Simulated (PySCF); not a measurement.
# trimethylborane (C3H9B): spin-spin couplings at several levels of theory, part 3 of 4

PySCF 2.14.0. Atoms count from 0. Earlier steps stand in the parts before.

### Step 8. Indirect couplings: BHandHLYP/pcJ-1

Job settings and geometry (Å):

```
{"job": {"kind": "j", "xc": "BHandHLYP", "basis": "pcJ-1"}, "charge": 0, "multiplicity": 1}
C     -0.299524     1.639593    -0.171789
B      0.137190     0.128105    -0.113973
C      1.655776    -0.270751    -0.019498
C     -0.965059    -0.995598    -0.109908
H     -0.739233     1.892662     0.811922
H      0.507491     2.359347    -0.372937
H     -1.116180     1.798286    -0.896497
H      1.905470    -0.220679     1.059801
H      2.339655     0.430499    -0.521824
H      1.877610    -1.301174    -0.337014
H     -1.966865    -0.663512     0.202277
H     -1.055873    -1.325965    -1.163925
H     -0.678180    -1.893947     0.458353
```

With the program's defaults for keys left out, this is: BHandHLYP/pcJ-1 indirect spin-spin coupling, non-relativistic, gas phase.

Log:

```text
coarse grid: 9928 points
cycle   1  E = -144.4584078860  dE =  9.108e-02  |g| = 3.825e-01  |ddm| = 2.511e+00
cycle   2  E = -144.4785253824  dE = -2.012e-02  |g| = 2.829e-01  |ddm| = 5.058e-01
cycle   3  E = -144.4987419721  dE = -2.022e-02  |g| = 2.304e-02  |ddm| = 2.296e-01
cycle   4  E = -144.4989200155  dE = -1.780e-04  |g| = 3.437e-03  |ddm| = 2.754e-02
cycle   5  E = -144.4989232485  dE = -3.233e-06  |g| = 1.164e-03  |ddm| = 4.597e-03
final grid: 93184 points
cycle   6  E = -144.5178682194  dE = -3.392e-05  |g| = 3.068e-03  |ddm| = 1.015e-02
cycle   7  E = -144.5178690553  dE = -8.359e-07  |g| = 2.504e-03  |ddm| = 3.865e-03
cycle   8  E = -144.5178705929  dE = -1.538e-06  |g| = 6.223e-05  |ddm| = 1.787e-03
cycle   9  E = -144.5178705942  dE = -1.294e-09  |g| = 1.922e-05  |ddm| = 1.011e-04
cycle  10  E = -144.5178705943  dE = -1.159e-10  |g| = 7.838e-06  |ddm| = 3.099e-05
converged SCF energy = -144.5178705943

Indirect spin-spin couplings (Hz)
  i      j    bonds     total        FC       PSO       DSO        SD
  0 C    1 B    1     56.982    58.285    -1.923     0.180     0.441
  0 C    2 C    2      5.963     6.218    -0.241    -0.013         -
  0 C    3 C    2      5.690     5.909    -0.207    -0.012         -
  0 C    4 H    1    122.611   120.210     1.887     0.515         -
  0 C    5 H    1    141.045   139.048     1.503     0.494         -
  0 C    6 H    1    131.583   129.380     1.698     0.505         -
  0 C    7 H    3     -0.614    -0.557     0.067    -0.124         -
  0 C    8 H    3      3.330     3.414    -0.078    -0.006         -
  0 C    9 H    3      7.366     7.426     0.304    -0.363         -
  0 C   10 H    3      3.710     3.740    -0.045     0.015         -
  0 C   11 H    3     -0.378    -0.337     0.133    -0.175         -
  0 C   12 H    3      6.219     6.265     0.305    -0.351         -
  1 B    2 C    1     56.759    58.147    -1.985     0.180     0.417
  1 B    3 C    1     56.950    58.310    -1.965     0.181     0.424
  1 B    4 H    2     -6.478    -6.610     0.081    -0.155     0.206
  1 B    5 H    2     -6.199    -5.748    -0.180    -0.321     0.050
  1 B    6 H    2     -5.981    -5.778    -0.066    -0.245     0.109
  1 B    7 H    2     -6.759    -7.031     0.131    -0.114     0.255
  1 B    8 H    2     -5.897    -5.526    -0.142    -0.297     0.068
  1 B    9 H    2     -6.058    -5.648    -0.165    -0.304     0.059
  1 B   10 H    2     -6.003    -5.580    -0.166    -0.312     0.055
  1 B   11 H    2     -6.790    -7.040     0.122    -0.118     0.246
  1 B   12 H    2     -5.864    -5.512    -0.135    -0.287     0.071
  2 C    3 C    2      5.791     6.013    -0.210    -0.012         -
  2 C    4 H    3      0.627     0.674     0.174    -0.221         -
  2 C    5 H    3      4.317     4.379    -0.072     0.011         -
  2 C    6 H    3      3.944     4.004     0.264    -0.324         -
  2 C    7 H    1    118.562   116.073     1.969     0.520         -
  2 C    8 H    1    138.410   136.358     1.556     0.496         -
  2 C    9 H    1    138.131   136.078     1.555     0.498         -
  2 C   10 H    3      7.922     7.971     0.317    -0.366         -
  2 C   11 H    3     -0.475    -0.416     0.068    -0.127         -
  2 C   12 H    3      3.041     3.093    -0.060     0.007         -
  3 C    4 H    3      0.155     0.217     0.018    -0.080         -
  3 C    5 H    3      8.783     8.832     0.327    -0.377         -
  3 C    6 H    3      2.028     2.083    -0.048    -0.006         -
  3 C    7 H    3     -0.487    -0.435     0.110    -0.162         -
  3 C    8 H    3      6.698     6.747     0.306    -0.355         -
  3 C    9 H    3      3.630     3.675    -0.061     0.016         -
  3 C   10 H    1    138.862   136.822     1.541     0.499         -
  3 C   11 H    1    119.477   117.004     1.953     0.520         -
  3 C   12 H    1    136.500   134.405     1.593     0.502         -
  4 H    5 H    2    -18.224   -18.340     2.783    -2.667         -
  4 H    6 H    2    -24.656   -24.794     2.543    -2.405         -
  4 H    7 H    4      4.094     4.163     0.119    -0.188         -
  4 H    8 H    4      1.359     1.458     0.970    -1.068         -
  4 H    9 H    4     -1.308    -1.199     1.391    -1.500         -
  4 H   11 H    4      4.167     4.272     1.249    -1.354         -
  4 H   12 H    4      0.593     0.688     0.862    -0.957         -
  5 H    6 H    2    -13.694   -13.787     2.909    -2.816         -
  5 H    8 H    4     -0.255    -0.286    -1.046     1.077         -
  5 H   10 H    4      0.541     0.623     1.383    -1.465         -
  5 H   12 H    4      0.872     0.980     1.424    -1.533         -
  6 H    7 H    4      1.101     1.209     1.442    -1.549         -
  6 H    8 H    4     -0.369    -0.276     0.905    -0.998         -
  6 H    9 H    4      3.549     3.659     1.218    -1.328         -
  6 H   11 H    4      1.223     1.271    -0.111     0.063         -
  6 H   12 H    4      1.480     1.573     1.392    -1.485         -
  7 H    8 H    2    -22.558   -22.689     2.634    -2.503         -
  7 H    9 H    2    -21.973   -22.096     2.633    -2.510         -
  7 H   10 H    4      0.979     1.080     1.006    -1.107         -
  7 H   11 H    4      4.486     4.593     1.330    -1.437         -
  7 H   12 H    4      0.383     0.435    -0.065     0.013         -
  8 H    9 H    2    -11.672   -11.765     2.974    -2.880         -
  8 H   11 H    4      1.055     1.155     0.884    -0.984         -
  8 H   12 H    4      1.136     1.227     1.364    -1.455         -
  9 H   10 H    4      0.819     0.905     1.368    -1.454         -
 10 H   11 H    2    -21.003   -21.130     2.677    -2.550         -
 10 H   12 H    2    -12.077   -12.171     2.954    -2.860         -
 11 H   12 H    2    -23.082   -23.216     2.601    -2.466         -
```

Run time: 18 s. Hardware: 1 thread of Arm Neoverse V2, shared host; peak memory 0.8 GiB.

Key values: J(C0,H4) 131.7 Hz, J(C0,B1) 56.9 Hz, J(H4,H5) -18.8 Hz (means over like pairs).

### Step 9. Spin-spin couplings: B3LYP/pcJ-0

The job, as its differences from that of step 8:

```diff
@@ -1,2 +1,2 @@
-{"job": {"kind": "j", "xc": "BHandHLYP", "basis": "pcJ-1"}, "charge": 0, "multiplicity": 1}
+{"job": {"kind": "j", "xc": "B3LYP", "basis": "pcJ-0"}, "charge": 0, "multiplicity": 1}
 C     -0.299524     1.639593    -0.171789
```

With the program's defaults for keys left out, this is: B3LYP/pcJ-0 indirect spin-spin coupling, non-relativistic, gas phase.

Log:

```text
coarse grid: 9928 points
cycle   1  E = -144.3370967124  dE = -1.489e-01  |g| = 5.624e-01  |ddm| = 3.067e+00
cycle   2  E = -144.3188978967  dE =  1.820e-02  |g| = 6.132e-01  |ddm| = 1.275e+00
cycle   3  E = -144.4209802959  dE = -1.021e-01  |g| = 8.011e-03  |ddm| = 6.576e-01
cycle   4  E = -144.4209945717  dE = -1.428e-05  |g| = 1.201e-03  |ddm| = 1.165e-02
cycle   5  E = -144.4209949161  dE = -3.445e-07  |g| = 6.181e-04  |ddm| = 2.280e-03
final grid: 93184 points
cycle   6  E = -144.4074545045  dE = -3.243e-05  |g| = 4.926e-03  |ddm| = 1.129e-02
cycle   7  E = -144.4074537440  dE =  7.606e-07  |g| = 4.448e-03  |ddm| = 7.681e-03
cycle   8  E = -144.4074585075  dE = -4.763e-06  |g| = 5.024e-04  |ddm| = 4.632e-03
cycle   9  E = -144.4074585732  dE = -6.570e-08  |g| = 5.876e-05  |ddm| = 5.451e-04
cycle  10  E = -144.4074585743  dE = -1.197e-09  |g| = 3.605e-06  |ddm| = 9.124e-05
cycle  11  E = -144.4074585744  dE = -4.263e-12  |g| = 1.690e-06  |ddm| = 6.675e-06
converged SCF energy = -144.4074585744

Indirect spin-spin couplings (Hz)
  i      j    bonds     total        FC       PSO       DSO        SD
  0 C    1 B    1     42.622    44.218    -2.107     0.187     0.325
  0 C    2 C    2      3.634     3.896    -0.249    -0.013         -
  0 C    3 C    2      3.629     3.859    -0.219    -0.012         -
  0 C    4 H    1     97.340    95.061     1.646     0.633         -
  0 C    5 H    1    113.335   111.393     1.333     0.609         -
  0 C    6 H    1    105.233   103.123     1.489     0.621         -
  0 C    7 H    3     -0.832    -0.727     0.013    -0.117         -
  0 C    8 H    3      3.036     3.131    -0.093    -0.002         -
  0 C    9 H    3      6.471     6.635     0.190    -0.354         -
  0 C   10 H    3      3.460     3.519    -0.077     0.018         -
  0 C   11 H    3     -0.600    -0.495     0.063    -0.167         -
  0 C   12 H    3      5.396     5.551     0.186    -0.342         -
  1 B    2 C    1     42.445    44.122    -2.170     0.187     0.306
  1 B    3 C    1     42.621    44.265    -2.144     0.187     0.313
  1 B    4 H    2     -3.318    -3.281    -0.081    -0.122     0.166
  1 B    5 H    2     -4.670    -4.080    -0.346    -0.291     0.048
  1 B    6 H    2     -3.581    -3.234    -0.229    -0.214     0.095
  1 B    7 H    2     -3.223    -3.321    -0.025    -0.080     0.203
  1 B    8 H    2     -4.109    -3.598    -0.309    -0.267     0.066
  1 B    9 H    2     -4.222    -3.672    -0.333    -0.274     0.057
  1 B   10 H    2     -4.303    -3.737    -0.336    -0.282     0.053
  1 B   11 H    2     -3.278    -3.360    -0.031    -0.084     0.198
  1 B   12 H    2     -3.962    -3.468    -0.303    -0.257     0.066
  2 C    3 C    2      3.672     3.905    -0.221    -0.012         -
  2 C    4 H    3      0.278     0.399     0.091    -0.212         -
  2 C    5 H    3      4.074     4.153    -0.093     0.014         -
  2 C    6 H    3      3.404     3.560     0.160    -0.316         -
  2 C    7 H    1     93.997    91.648     1.711     0.638         -
  2 C    8 H    1    111.054   109.068     1.373     0.612         -
  2 C    9 H    1    110.803   108.816     1.373     0.614         -
  2 C   10 H    3      6.920     7.081     0.196    -0.357         -
  2 C   11 H    3     -0.706    -0.601     0.015    -0.120         -
  2 C   12 H    3      2.766     2.840    -0.085     0.011         -
  3 C    4 H    3     -0.148    -0.052    -0.022    -0.075         -
  3 C    5 H    3      7.779     7.941     0.206    -0.367         -
  3 C    6 H    3      1.707     1.785    -0.076    -0.002         -
  3 C    7 H    3     -0.701    -0.593     0.047    -0.155         -
  3 C    8 H    3      5.836     5.993     0.188    -0.345         -
  3 C    9 H    3      3.358     3.426    -0.086     0.019         -
  3 C   10 H    1    111.476   109.494     1.368     0.614         -
  3 C   11 H    1     94.821    92.484     1.698     0.639         -
  3 C   12 H    1    109.484   107.460     1.406     0.618         -
  4 H    5 H    2    -14.777   -13.908     1.537    -2.406         -
  4 H    6 H    2    -20.212   -19.458     1.386    -2.140         -
  4 H    7 H    4      4.295     4.445     0.010    -0.160         -
  4 H    8 H    4      1.197     1.618     0.602    -1.023         -
  4 H    9 H    4     -1.577    -1.037     0.914    -1.453         -
  4 H   11 H    4      4.094     4.591     0.804    -1.301         -
  4 H   12 H    4      0.502     0.887     0.532    -0.918         -
  5 H    6 H    2    -10.556    -9.600     1.601    -2.557         -
  5 H    9 H    4     -0.512    -0.018     0.804    -1.298         -
  5 H   11 H    4     -0.154     0.310     0.729    -1.194         -
  6 H    7 H    4      0.836     1.387     0.948    -1.499         -
  6 H    8 H    4     -0.654    -0.258     0.563    -0.958         -
  6 H    9 H    4      2.888     3.376     0.799    -1.288         -
  6 H   10 H    4      0.323     0.241    -0.469     0.550         -
  6 H   11 H    4      1.305     1.368    -0.150     0.087         -
  6 H   12 H    4      0.990     1.526     0.901    -1.437         -
  7 H    8 H    2    -18.546   -17.753     1.448    -2.240         -
  7 H    9 H    2    -18.058   -17.247     1.435    -2.246         -
  7 H   10 H    4      0.793     1.221     0.638    -1.066         -
  7 H   11 H    4      4.390     4.907     0.866    -1.383         -
  7 H   12 H    4      0.379     0.463    -0.122     0.038         -
  8 H    9 H    2     -8.719    -7.741     1.644    -2.622         -
  8 H   10 H    4     -0.611    -0.056     0.955    -1.510         -
  8 H   11 H    4      0.950     1.344     0.551    -0.945         -
  8 H   12 H    4      0.600     1.129     0.880    -1.409         -
  9 H   10 H    4      0.237     0.763     0.882    -1.407         -
  9 H   12 H    4      0.270     0.101    -0.604     0.772         -
 10 H   11 H    2    -17.243   -16.424     1.469    -2.288         -
 10 H   12 H    2     -9.086    -8.113     1.628    -2.601         -
 11 H   12 H    2    -18.984   -18.203     1.421    -2.202         -
```

It took 4.5 s on 1 thread of Arm Neoverse V2, shared host; peak memory 0.44 GiB.

Key values: J(C0,H4) 105.3 Hz, J(C0,B1) 42.6 Hz, J(H4,H5) -15.1 Hz (means over like pairs).

### Step 10. Spin-spin couplings: B3LYP/def2-TZVP

The job, as its differences from that of step 9:

```diff
@@ -1,2 +1,2 @@
-{"job": {"kind": "j", "xc": "B3LYP", "basis": "pcJ-0"}, "charge": 0, "multiplicity": 1}
+{"job": {"kind": "j", "xc": "B3LYP", "basis": "def2-TZVP"}, "charge": 0, "multiplicity": 1}
 C     -0.299524     1.639593    -0.171789
```

Level: B3LYP/def2-TZVP indirect spin-spin coupling, non-relativistic, gas phase.

Log:

```text
coarse grid: 9928 points
cycle   1  E = -144.5901705895  dE =  6.185e-03  |g| = 5.807e-01  |ddm| = 2.346e+00
cycle   2  E = -144.5485967218  dE =  4.157e-02  |g| = 6.948e-01  |ddm| = 1.209e+00
cycle   3  E = -144.6786220267  dE = -1.300e-01  |g| = 2.342e-02  |ddm| = 8.135e-01
cycle   4  E = -144.6787131216  dE = -9.109e-05  |g| = 1.732e-02  |ddm| = 3.743e-02
cycle   5  E = -144.6788000551  dE = -8.693e-05  |g| = 5.504e-04  |ddm| = 1.601e-02
cycle   6  E = -144.6788001449  dE = -8.971e-08  |g| = 1.501e-04  |ddm| = 1.055e-03
final grid: 93184 points
cycle   7  E = -144.6698297300  dE = -5.197e-05  |g| = 6.663e-03  |ddm| = 5.853e-02
cycle   8  E = -144.6698255662  dE =  4.164e-06  |g| = 7.780e-03  |ddm| = 1.103e-02
cycle   9  E = -144.6698403422  dE = -1.478e-05  |g| = 2.599e-04  |ddm| = 5.903e-03
cycle  10  E = -144.6698403553  dE = -1.314e-08  |g| = 1.641e-04  |ddm| = 4.498e-04
cycle  11  E = -144.6698403633  dE = -7.984e-09  |g| = 1.090e-05  |ddm| = 1.526e-04
cycle  12  E = -144.6698403634  dE = -3.126e-11  |g| = 2.545e-06  |ddm| = 1.065e-05
converged SCF energy = -144.6698403634

Indirect spin-spin couplings (Hz)
  i      j    bonds     total        FC       PSO       DSO        SD
  0 C    1 B    1     50.996    52.334    -1.851     0.178     0.336
  0 C    2 C    2      6.971     7.254    -0.268    -0.015         -
  0 C    3 C    2      6.738     6.988    -0.237    -0.013         -
  0 C    4 H    1    107.382   104.693     2.145     0.544         -
  0 C    5 H    1    124.885   122.603     1.764     0.519         -
  0 C    6 H    1    115.884   113.397     1.956     0.532         -
  0 C    7 H    3     -0.642    -0.568     0.051    -0.125         -
  0 C    8 H    3      3.138     3.213    -0.069    -0.006         -
  0 C    9 H    3      6.825     6.964     0.225    -0.364         -
  0 C   10 H    3      3.492     3.522    -0.045     0.014         -
  0 C   11 H    3     -0.463    -0.395     0.108    -0.176         -
  0 C   12 H    3      5.720     5.840     0.231    -0.351         -
  1 B    2 C    1     50.792    52.204    -1.905     0.178     0.315
  1 B    3 C    1     50.953    52.339    -1.886     0.178     0.322
  1 B    4 H    2     -4.949    -5.039     0.023    -0.149     0.216
  1 B    5 H    2     -4.346    -3.840    -0.252    -0.315     0.060
  1 B    6 H    2     -4.359    -4.108    -0.130    -0.239     0.117
  1 B    7 H    2     -5.268    -5.506     0.078    -0.108     0.267
  1 B    8 H    2     -4.160    -3.733    -0.213    -0.291     0.077
  1 B    9 H    2     -4.280    -3.815    -0.236    -0.297     0.068
  1 B   10 H    2     -4.228    -3.748    -0.239    -0.305     0.064
  1 B   11 H    2     -5.307    -5.521     0.068    -0.112     0.257
  1 B   12 H    2     -4.168    -3.763    -0.203    -0.281     0.080
  2 C    3 C    2      6.846     7.099    -0.240    -0.014         -
  2 C    4 H    3      0.474     0.557     0.137    -0.221         -
  2 C    5 H    3      4.075     4.131    -0.066     0.010         -
  2 C    6 H    3      3.644     3.771     0.198    -0.325         -
  2 C    7 H    1    103.689   100.913     2.227     0.550         -
  2 C    8 H    1    122.326   119.988     1.816     0.522         -
  2 C    9 H    1    122.202   119.865     1.813     0.524         -
  2 C   10 H    3      7.324     7.453     0.238    -0.367         -
  2 C   11 H    3     -0.529    -0.455     0.054    -0.128         -
  2 C   12 H    3      2.871     2.919    -0.055     0.007         -
  3 C    4 H    3      0.056     0.125     0.012    -0.081         -
  3 C    5 H    3      8.113     8.244     0.245    -0.377         -
  3 C    6 H    3      1.900     1.953    -0.046    -0.007         -
  3 C    7 H    3     -0.545    -0.469     0.087    -0.163         -
  3 C    8 H    3      6.144     6.267     0.232    -0.355         -
  3 C    9 H    3      3.428     3.470    -0.058     0.015         -
  3 C   10 H    1    122.869   120.545     1.799     0.524         -
  3 C   11 H    1    104.573   101.813     2.210     0.550         -
  3 C   12 H    1    120.580   118.201     1.851     0.528         -
  4 H    5 H    2    -12.619   -12.540     2.524    -2.604         -
  4 H    6 H    2    -17.720   -17.740     2.361    -2.340         -
  4 H    7 H    4      3.801     3.847     0.137    -0.183         -
  4 H    8 H    4      1.157     1.372     0.842    -1.058         -
  4 H    9 H    4     -1.353    -1.003     1.141    -1.491         -
  4 H   10 H    4      0.248     0.141    -0.373     0.480         -
  4 H   11 H    4      3.782     4.064     1.061    -1.344         -
  4 H   12 H    4      0.446     0.661     0.733    -0.948         -
  5 H    6 H    2     -8.780    -8.635     2.609    -2.754         -
  5 H    9 H    4     -0.179     0.119     1.034    -1.332         -
  5 H   10 H    4      0.271     0.591     1.135    -1.455         -
  5 H   12 H    4      0.326     0.686     1.163    -1.524         -
  6 H    7 H    4      0.857     1.215     1.182    -1.540         -
  6 H    8 H    4     -0.457    -0.237     0.769    -0.988         -
  6 H    9 H    4      2.794     3.110     1.004    -1.320         -
  6 H   10 H    4      0.267     0.146    -0.422     0.544         -
  6 H   11 H    4      1.248     1.225    -0.045     0.069         -
  6 H   12 H    4      1.145     1.475     1.145    -1.475         -
  7 H    8 H    2    -16.115   -16.100     2.424    -2.439         -
  7 H    9 H    2    -15.703   -15.683     2.425    -2.445         -
  7 H   10 H    4      0.726     0.982     0.844    -1.099         -
  7 H   11 H    4      4.056     4.365     1.118    -1.427         -
  7 H   12 H    4      0.467     0.452    -0.004     0.019         -
  8 H    9 H    2     -7.031    -6.863     2.650    -2.818         -
  8 H   10 H    4     -0.379    -0.013     1.179    -1.545         -
  8 H   11 H    4      0.847     1.073     0.750    -0.976         -
  8 H   12 H    4      0.824     1.145     1.125    -1.445         -
  9 H   10 H    4      0.534     0.854     1.124    -1.444         -
  9 H   11 H    4      0.218     0.172    -0.117     0.163         -
  9 H   12 H    4      0.235     0.075    -0.611     0.772         -
 10 H   11 H    2    -14.918   -14.884     2.452    -2.486         -
 10 H   12 H    2     -7.380    -7.219     2.636    -2.798         -
 11 H   12 H    2    -16.546   -16.545     2.400    -2.401         -
```

It took 15 s on 1 thread of Arm Neoverse V2, shared host; peak memory 0.75 GiB.

The basis is not made for couplings: without tight functions at the nuclei these values are rough.

In short: J(C0,H4) 116.0 Hz, J(C0,B1) 50.9 Hz, J(H4,H5) -13.0 Hz (means over like pairs).

(Part 3 of 4 ends here.)
